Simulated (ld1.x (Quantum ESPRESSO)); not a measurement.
# Pseudopotential generation for Fr: TM, PBE

Do these settings give a usable potential? It is generated, then checked for transferability, scattering, ghosts and hardness.

Method: ld1.x (Quantum ESPRESSO) 7.5, PBE, scalar-relativistic.

**1. Settings**

Typed settings, in words:

| Property | Result |
| --- | --- |
| element | francium (Fr, Z = 87) |
| type | norm-conserving Troullier–Martins (Kleinman–Bylander form) |
| frozen core | [Xe] 4f14 5d10 |
| valence charge | 9 |
| reference configuration | 6s2 6p6 7s1 7p0 |
| partial waves | 6s (bound): rc 1.90 bohr; 6d channel at 0.25 Ry: rc 2.00 bohr; 6p (bound): rc 1.95 bohr |
| occupied shells without a wave | 7s |
| local potential | the p channel |
| core correction | not asked for |

The nodes and maxima of the atom's own shells, from an earlier all-electron run, set the scale for the radii.

All-electron outer shells of the reference configuration (PBE, scalar-relativistic, ld1.x):

| shell | level (eV) | outermost node (bohr) | outermost maximum (bohr) |
| --- | --- | --- | --- |
| 5d | -57.62 | 0.47 | 0.90 |
| 6s | -28.45 | 0.88 | 1.58 |
| 6p | -12.21 | 1.01 | 1.93 |
| 7s | -2.17 | 2.12 | 4.58 |
| 7p | -0.61 | 2.81 | 7.00 |
| 6d | -0.22 | 1.29 | 4.81 |

**2. Generating the potential**

Fr.in

```
 &input
   title='Fr', zed=87., rel=1, dft='PBE', iswitch=3,
   config='[Rn] 6d-2 7s1 7p0',
   nld=3, rlderiv=2.20, eminld=-4.0, emaxld=5.0, deld=0.02
 /
 &inputp
   pseudotype=2, tm=.true., lloc=1,
   nlcc=.false.,
   file_pseudopw='Fr.UPF', file_wfcaegen='ae.wfc', file_wfcncgen='nc.wfc', file_beta='beta', file_chi='chi'
 /
3
6S  1  0   2.00   0.00  1.90  1.90  0.0
6D  3  2  -2.00   0.25  2.00  2.00  0.0
6P  2  1   6.00   0.00  1.95  1.95  0.0
 &test
   configts(1)='6s2 6p6 7s1 7p0'
 /
```

Started as:

```sh
ld1.x < Fr.in > Fr.out
```

The output, Fr.out (without the banner and most projector matrices):

```text
     Program LD1 v.7.5
     --------------------------- All-electron run ----------------------------

     Fr
     scalar relativistic calculation

     atomic number is 87.00
     dft =PBE   lsd =0 sic =0 latt =0  beta=0.20 tr2=1.0E-14
     Exchange-correlation= PBE
                           (   1   4   3   4   0   0   0)
     mesh =1287 r(mesh) = 100.39294 a.u. xmin = -7.00 dx = 0.01250
     1 Ry =  13.60569312 eV, c = 137.03599908

     n l     nl                  e(Ry)          e(Ha)          e(eV)
     1 0     1S 1( 2.00)     -7454.2557     -3727.1278   -101420.3152
     2 0     2S 1( 2.00)     -1363.6448      -681.8224    -18553.3321
     2 1     2P 1( 6.00)     -1152.1225      -576.0612    -15675.4247
     3 0     3S 1( 2.00)      -336.3703      -168.1851     -4576.5508
     3 1     3P 1( 6.00)      -276.7859      -138.3930     -3765.8646
     4 0     4S 1( 2.00)       -81.3830       -40.6915     -1107.2723
     4 1     4P 1( 6.00)       -61.8903       -30.9452      -842.0611
     3 2     3D 1(10.00)      -220.7715      -110.3858     -3003.7498
     5 0     5S 1( 2.00)       -16.3009        -8.1504      -221.7846
     5 1     5P 1( 6.00)       -10.5502        -5.2751      -143.5433
     4 2     4D 1(10.00)       -40.8189       -20.4095      -555.3701
     6 0     6S 1( 2.00)        -2.0914        -1.0457       -28.4553
     5 2     5D 1(10.00)        -4.2350        -2.1175       -57.6198
     4 3     4F 1(14.00)       -17.9464        -8.9732      -244.1736
     6 1     6P 1( 6.00)        -0.8972        -0.4486       -12.2075
     7 0     7S 1( 1.00)        -0.1594        -0.0797        -2.1693
     7 1     7P 1( 0.00)        -0.0445        -0.0223        -0.6055

     final scf error:  1.7E-15 reached in  26 iterations

     Etot =  -48517.208602 Ry,  -24258.604301 Ha, -660110.251428 eV

     Ekin =   55907.774861 Ry,   27953.887430 Ha,  760664.027947 eV
     Encl = -121919.753412 Ry,  -60959.876706 Ha,-1658802.750553 eV
     Eh   =   18350.519882 Ry,    9175.259941 Ha,  249671.542162 eV
     Exc  =    -855.749933 Ry,    -427.874967 Ha,  -11643.070984 eV

     normalization and overlap integrals

     s(1S/1S) =  1.000000  <r> =   0.0148  <r2> =    0.0003  r(max) =   0.0090
     s(2S/2S) =  1.000000  <r> =   0.0622  <r2> =    0.0046  r(max) =   0.0528
     s(2P/2P) =  1.000000  <r> =   0.0572  <r2> =    0.0040  r(max) =   0.0443
     s(3S/3S) =  1.000000  <r> =   0.1604  <r2> =    0.0295  r(max) =   0.1491
     s(3P/3P) =  1.000000  <r> =   0.1635  <r2> =    0.0310  r(max) =   0.1491
     s(4S/4S) =  1.000000  <r> =   0.3501  <r2> =    0.1382  r(max) =   0.3317
     s(4P/4P) =  1.000000  <r> =   0.3751  <r2> =    0.1597  r(max) =   0.3531
     s(3D/3D) =  1.000000  <r> =   0.1484  <r2> =    0.0258  r(max) =   0.1220
     s(5S/5S) =  1.000000  <r> =   0.7497  <r2> =    0.6284  r(max) =   0.7023
     s(5P/5P) =  1.000000  <r> =   0.8475  <r2> =    0.8070  r(max) =   0.7859
     s(4D/4D) =  1.000000  <r> =   0.3914  <r2> =    0.1764  r(max) =   0.3576
     s(6S/6S) =  1.000000  <r> =   1.7622  <r2> =    3.4830  r(max) =   1.5826
     s(5D/5D) =  1.000000  <r> =   1.0341  <r2> =    1.2213  r(max) =   0.9018
     s(4F/4F) =  1.000000  <r> =   0.3972  <r2> =    0.1863  r(max) =   0.3156
     s(6P/6P) =  1.000000  <r> =   2.2592  <r2> =    5.7989  r(max) =   1.9330
     s(7S/7S) =  1.000000  <r> =   5.5138  <r2> =   34.7146  r(max) =   4.5795
     s(7P/7P) =  1.000000  <r> =   8.5605  <r2> =   84.0923  r(max) =   7.0048

     ------------------------ End of All-electron run ------------------------

     --------------------- Generating NC pseudopotential ---------------------

      Generating local pot.: lloc=1, matching radius rcloc =   1.9500

      Wfc   6S  rcut= 1.885  Using Troullier-Martins method

      Wfc   6D  rcut= 1.982  Using Troullier-Martins method

     ------------------- End of pseudopotential generation -------------------

     [... the all-electron block is printed once more ...]


     Computing logarithmic derivative in   2.20419

       Warning: n=3, l=1 expected 1 nodes, found 0
       Setting wfc to zero for this iteration
       (This warning will only be printed once per wavefunction)

     Computing logarithmic derivative in   2.20419
     Computing the partial wave expansion
     R is outside the sphere for l=    0 j= 0.00
       no projector for channel:   1
     R is outside the sphere for l=    2 j= 0.00

     ---------------------- Testing the pseudopotential ----------------------

     Fr
     scalar relativistic calculation

     atomic number is 87.00   valence charge is  9.00
     dft =PBE   lsd =0 sic =0 latt =0  beta=0.20 tr2=1.0E-14
     mesh =1287 r(mesh) = 100.39294 xmin = -7.00 dx = 0.01250

     n l     nl             e AE (Ry)        e PS (Ry)    De AE-PS (Ry)
     1 0     6S   1( 2.00)       -2.09143       -2.09144        0.00001
     2 1     6P   1( 6.00)       -0.89723       -0.89724        0.00000
     2 0     7S   1( 1.00)       -0.15944       -0.16165        0.00221
     3 1     7P   1( 0.00)       -0.04450       -0.04450        0.00000

     eps = 9.0E-15  iter = 25

     Etot =  -48517.208602 Ry,  -24258.604301 Ha, -660110.251428 eV
     Etotps =   -38.400716 Ry,     -19.200358 Ha,    -522.468361 eV

     Ekin =       9.139353 Ry,       4.569677 Ha,     124.347234 eV
     Encl =     -70.729711 Ry,     -35.364856 Ha,    -962.326748 eV
     Ehrt =      30.402327 Ry,      15.201164 Ha,     413.644737 eV
     Ecxc =      -5.888627 Ry,      -2.944313 Ha,     -80.118845 eV
     Epseu=      -1.324059 Ry,      -0.662029 Ha,     -18.014738 eV

     ---------------------- End of pseudopotential test ----------------------
```

It took 1.3 s on 1 thread, shared host. This counts the later configuration tests of the new file too.

All-electron and pseudo partial waves u(r) = r·R(r), from the program's wave files:

```csv
r (bohr),6s AE,6s PS,6p AE,6p PS
0.100,-0.2002,0.0207,-0.1587,0.0025
0.200,0.1258,0.0429,0.0675,0.0099
0.300,0.3045,0.0685,0.2525,0.0225
0.400,-0.0230,0.0994,0.0742,0.0407
0.500,-0.3602,0.1378,-0.1865,0.0649
0.600,-0.4849,0.1859,-0.3522,0.0957
0.700,-0.4051,0.2460,-0.3859,0.1338
0.800,-0.2009,0.3196,-0.3138,0.1797
0.900,0.0503,0.4065,-0.1775,0.2336
1.000,0.2953,0.5040,-0.0132,0.2952
1.100,0.5051,0.6065,0.1535,0.3634
1.200,0.6683,0.7053,0.3071,0.4362
1.300,0.7838,0.7905,0.4396,0.5102
1.400,0.8564,0.8536,0.5481,0.5815
1.500,0.8927,0.8897,0.6325,0.6455
1.600,0.9001,0.8989,0.6947,0.6984
1.700,0.8853,0.8851,0.7369,0.7375
1.800,0.8543,0.8543,0.7619,0.7620
1.900,0.8120,0.8120,0.7726,0.7726
2.000,0.7624,0.7624,0.7714,0.7714
2.100,0.7086,0.7086,0.7607,0.7607
2.200,0.6532,0.6532,0.7426,0.7426
2.300,0.5979,0.5979,0.7189,0.7189
2.400,0.5440,0.5440,0.6910,0.6910
2.500,0.4925,0.4925,0.6603,0.6603
2.600,0.4438,0.4438,0.6277,0.6277
```

**3. Testing the new file in other configurations**

Fr.test.in

```
 &input
   title='Fr', zed=87., rel=1, dft='PBE', iswitch=2,
   config='[Rn] 6d-2 7s1 7p0'
 /
 &test
   file_pseudo='Fr.UPF', nconf=6,
   configts(1)='6s2 6p6 7s1 7p0',
   configts(2)='6s2 6p6 7s0 7p0',
   configts(3)='6s2 6p6 7s0.5 7p0',
   configts(4)='6s2 6p6 7s0 7p1',
   configts(5)='6s1 6p6 7s1 7p0',
   configts(6)='6s2 6p5 7s1 7p0'
 /
```

Started as:

```sh
ld1.x < Fr.test.in > Fr.test.out
```

Fr.test.out, the pseudopotential blocks, each with the warnings that came before it:

```text
     Warning: n=3, l=1 expected 1 nodes, found 0
     ---------------------- Testing the pseudopotential ----------------------

     Fr
     scalar relativistic calculation

     atomic number is 87.00   valence charge is  9.00
     dft =PBE   lsd =0 sic =0 latt =0  beta=0.20 tr2=1.0E-14
     mesh =1287 r(mesh) = 100.39294 xmin = -7.00 dx = 0.01250

     n l     nl             e AE (Ry)        e PS (Ry)    De AE-PS (Ry)
     1 0     6S   1( 2.00)       -2.09143       -2.09144        0.00001
     2 1     6P   1( 6.00)       -0.89723       -0.89724        0.00000
     2 0     7S   1( 1.00)       -0.15944       -0.16165        0.00221
     3 1     7P   1( 0.00)       -0.04450       -0.04450        0.00000

     eps = 9.0E-15  iter = 25

     Etot =  -48517.208602 Ry,  -24258.604301 Ha, -660110.251427 eV
     Etotps =   -38.400716 Ry,     -19.200358 Ha,    -522.468361 eV

     Ekin =       9.139353 Ry,       4.569677 Ha,     124.347234 eV
     Encl =     -70.729711 Ry,     -35.364856 Ha,    -962.326748 eV
     Ehrt =      30.402327 Ry,      15.201164 Ha,     413.644737 eV
     Ecxc =      -5.888627 Ry,      -2.944313 Ha,     -80.118845 eV
     Epseu=      -1.324059 Ry,      -0.662029 Ha,     -18.014738 eV

     ---------------------- End of pseudopotential test ----------------------

     ---------------------- Testing the pseudopotential ----------------------

     Fr
     [...]
     n l     nl             e AE (Ry)        e PS (Ry)    De AE-PS (Ry)
     1 0     6S   1( 2.00)       -2.47981       -2.48318        0.00338
     2 1     6P   1( 6.00)       -1.27992       -1.28284        0.00292
     2 0     7S   1( 0.00)       -0.43689       -0.44231        0.00543  !
     3 1     7P   1( 0.00)       -0.24530       -0.24530        0.00000

     eps = 3.7E-16  iter = 11

     Etot =  -48516.911994 Ry,  -24258.455997 Ha, -660106.215868 eV
     Etotps =   -38.100471 Ry,     -19.050235 Ha,    -518.383315 eV
     dEtot_ae =       0.296608 Ry
     dEtot_ps =       0.300245 Ry,   Delta E=      -0.003637 Ry

     [...]
     ---------------------- End of pseudopotential test ----------------------

     ---------------------- Testing the pseudopotential ----------------------

     Fr
     [...]
     n l     nl             e AE (Ry)        e PS (Ry)    De AE-PS (Ry)
     1 0     6S   1( 2.00)       -2.27376       -2.27530        0.00154
     2 1     6P   1( 6.00)       -1.07753       -1.07888        0.00136
     2 0     7S   1( 0.50)       -0.29443       -0.29801        0.00358
     3 1     7P   1( 0.00)       -0.14746       -0.14746        0.00000

     eps = 6.6E-15  iter = 23

     Etot =  -48517.095869 Ry,  -24258.547934 Ha, -660108.717608 eV
     Etotps =   -38.286543 Ry,     -19.143271 Ha,    -520.914948 eV
     dEtot_ae =       0.112734 Ry
     dEtot_ps =       0.114174 Ry,   Delta E=      -0.001440 Ry

     [...]
     ---------------------- End of pseudopotential test ----------------------

     BEWARE! Errors in PS-KS equations
     ---------------------- Testing the pseudopotential ----------------------

     Fr
     [...]
     n l     nl             e AE (Ry)        e PS (Ry)    De AE-PS (Ry)
     1 0     6S   1( 2.00)       -2.20047       -2.48318        0.28271  !
     2 1     6P   1( 6.00)       -1.00254       -1.28284        0.28030  !
     2 0     7S   1( 0.00)       -0.21564       -0.06469       -0.15095  !
     3 1     7P   1( 1.00)       -0.09354       -0.09354        0.00000

     eps = 3.2E-15  iter = 19

     Etot =  -48517.090508 Ry,  -24258.545254 Ha, -660108.644679 eV
     Etotps =   -38.194008 Ry,     -19.097004 Ha,    -519.655951 eV
     dEtot_ae =       0.118094 Ry
     dEtot_ps =       0.206708 Ry,   Delta E=      -0.088614 Ry

     [...]
     ---------------------- End of pseudopotential test ----------------------

     ---------------------- Testing the pseudopotential ----------------------

     Fr
     [...]
     n l     nl             e AE (Ry)        e PS (Ry)    De AE-PS (Ry)
     1 0     6S   1( 1.00)       -2.82271       -2.81970       -0.00301
     2 1     6P   1( 6.00)       -1.56130       -1.55943       -0.00186
     2 0     7S   1( 1.00)       -0.55588       -0.56160        0.00572  !
     3 1     7P   1( 0.00)       -0.33784       -0.33784        0.00000

     eps = 6.9E-15  iter = 13

     Etot =  -48514.760527 Ry,  -24257.380264 Ha, -660076.943670 eV
     Etotps =   -35.952923 Ry,     -17.976462 Ha,    -489.164439 eV
     dEtot_ae =       2.448075 Ry
     dEtot_ps =       2.447793 Ry,   Delta E=       0.000282 Ry

     [...]
     ---------------------- End of pseudopotential test ----------------------

     ---------------------- Testing the pseudopotential ----------------------

     Fr
     [...]
     n l     nl             e AE (Ry)        e PS (Ry)    De AE-PS (Ry)
     1 0     6S   1( 2.00)       -2.75405       -2.75250       -0.00155
     2 1     6P   1( 5.00)       -1.51155       -1.51084       -0.00071
     2 0     7S   1( 1.00)       -0.54849       -0.55359        0.00509  !
     3 1     7P   1( 0.00)       -0.33523       -0.33523        0.00000

     eps = 3.5E-15  iter = 26

     Etot =  -48516.012322 Ry,  -24258.006161 Ha, -660093.975201 eV
     Etotps =   -37.203973 Ry,     -18.601986 Ha,    -506.185835 eV
     dEtot_ae =       1.196281 Ry
     dEtot_ps =       1.196744 Ry,   Delta E=      -0.000463 Ry

     [...]
     ---------------------- End of pseudopotential test ----------------------
```

1 test gave no usable energy difference (6s2 6p6 7s0 7p1).

Energies count from the reference configuration 6s2 6p6 7s1 7p0; the error is all-electron less pseudo.

```tsv
valence configuration	charge	ΔE all-electron (eV)	error AE − PS (meV)
6s2 6p6 7s0 7p0	+1	4.036	-49
6s2 6p6 7s0.5 7p0	+0.5	1.534	-20
6s1 6p6 7s1 7p0	+1	33.308	+3.8
6s2 6p5 7s1 7p0	+1	16.276	-6.3
```

**4. Logarithmic derivatives**

Taken from the files of the generation run. The phase is arctan(r·u′/u) with u = r·R, unwrapped, with energies in Ry. A pole is an energy at which the radial function vanishes at the test radius. The pseudo phase is shifted by a multiple of π to meet the all-electron one at the reference energy. Levels narrower than the energy grid can be missing from the poles. The last column is the largest difference on the grid between −1 and +1 Ry.

| channel | radius (bohr) | reference (Ry) | poles AE | poles PS | window around the reference with phases within 0.05 rad (Ry) | largest difference near zero (rad) |
| --- | --- | --- | --- | --- | --- | --- |
| s | 2.20 | -2.09 | -0.48 | -0.52 | below 2.1 | 0.014 |
| p | 2.20 | -0.90 | 2.04 | 1.88 | below 4.1 | 0.007 |
| d | 2.20 | 0.25 | none | 4.54 | -3.3 to 1.1 | 0.015 |

Phases (rad) along the scan:

```csv
E (Ry),d AE,d PS,s AE,s PS
-4.00,1.499,1.345,1.126,1.123
-3.52,1.396,1.331,0.976,0.972
-3.04,1.355,1.314,0.607,0.601
-2.56,1.323,1.294,-0.342,-0.345
-2.08,1.291,1.269,-1.088,-1.088
-1.60,1.253,1.236,-1.357,-1.358
-1.12,1.204,1.192,-1.480,-1.482
-0.64,1.135,1.128,-1.552,-1.556
-0.16,1.031,1.029,-1.603,-1.608
0.32,0.855,0.855,-1.642,-1.651
0.80,0.519,0.504,-1.677,-1.691
1.28,-0.084,-0.165,-1.710,-1.732
1.76,-0.703,-0.818,-1.746,-1.779
2.24,-1.054,-1.154,-1.785,-1.842
2.72,-1.238,-1.324,-1.833,-1.940
3.20,-1.346,-1.424,-1.897,-2.125
3.68,-1.417,-1.490,-1.990,-2.599
4.16,-1.467,-1.539,-2.140,-3.636
4.64,-1.505,-1.579,-2.418,-4.235
```

**5. Plane-wave convergence, by spherical Bessel functions**

This step uses the generator's waves and projectors in a separate script. Basis: spherical Bessel functions vanishing at 20 bohr, q² up to the cutoff; potential fixed at the reference.

All-electron valence levels (Ry): 6s -2.0914, 7s -0.1594, 6p -0.8972, 7p -0.0445. The lowest levels of each channel (Ry) by cutoff; the last column sums, over occupied levels, occupation times the distance from the level at 400 Ry. A positive value at high cutoff is not a bound level.

```csv
cutoff (Ry),s #1,s #2,d #1,p #1,p #2,f #1,Σ f·Δε (mRy)
8,-1.9309,-0.1461,-0.2978,-0.8483,-0.0413,0.0777,630.2
15,-2.0654,-0.1593,-0.4875,-0.8913,-0.0434,0.0777,89.8
25,-2.0737,-0.1602,-10.6079,-0.8954,-0.0436,0.0777,47.9
35,-2.0882,-0.1613,-26.1399,-0.8969,-0.0437,0.0777,8.9
45,-2.0905,-0.1616,-30.8697,-0.8972,-0.0437,0.0777,2.6
60,-2.0910,-0.1616,-32.3699,-0.8972,-0.0437,0.0777,1.2
70,-2.0913,-0.1616,-32.8173,-0.8972,-0.0437,0.0777,0.3
90,-2.0914,-0.1616,-33.1932,-0.8972,-0.0437,0.0777,0.1
400,-2.0914,-0.1616,-33.2389,-0.8972,-0.0437,0.0777,0.0
```

The sum stays within 10 mRy from 35 Ry and within 1 mRy from 70 Ry. The sum leaves out empty levels, which can need more. Ghost test: ghost state, bound below the all-electron valence or empty levels of the same l: d at -452.2 eV.

**6. What came out**

```
                                                quantity                                           value
               cutoffs for 10 and 1 mRy, occupied levels                                 35 Ry and 70 Ry
                                            bound ghosts                                 d at -452.24 eV
                       largest miss of a reference level                                     30 meV (7s)
                            largest test error (AE − PS)  -49 meV, for 6s2 6p6 7s0 7p0 (1 test unsolved)
largest phase difference near zero energy, channels read                                       0.015 rad
```

**Reading.** A bound ghost (d) makes it unfit for use: electrons can fall into a state that the atom doesn't have. Already in the reference configuration the 7s level is off by 30 meV; it has no partial wave or projector of its own. By total energies transferability is fair where solved: the largest error is 49 meV on 4.0 eV, for 6s2 6p6 7s0 7p0. Of the tests 1 gave no usable energy difference, which is a warning in itself. By its cutoff, 35 Ry for the looser tolerance, it is soft on the atom at that tolerance. The slowest occupied level is 6s: taken alone it needs 45 Ry to come within 1 mRy, against 35 Ry for 6p. Near zero energy the phases of the channels with partial waves agree within 0.015 rad. These are tests on the free atom; a crystal test is still owed.
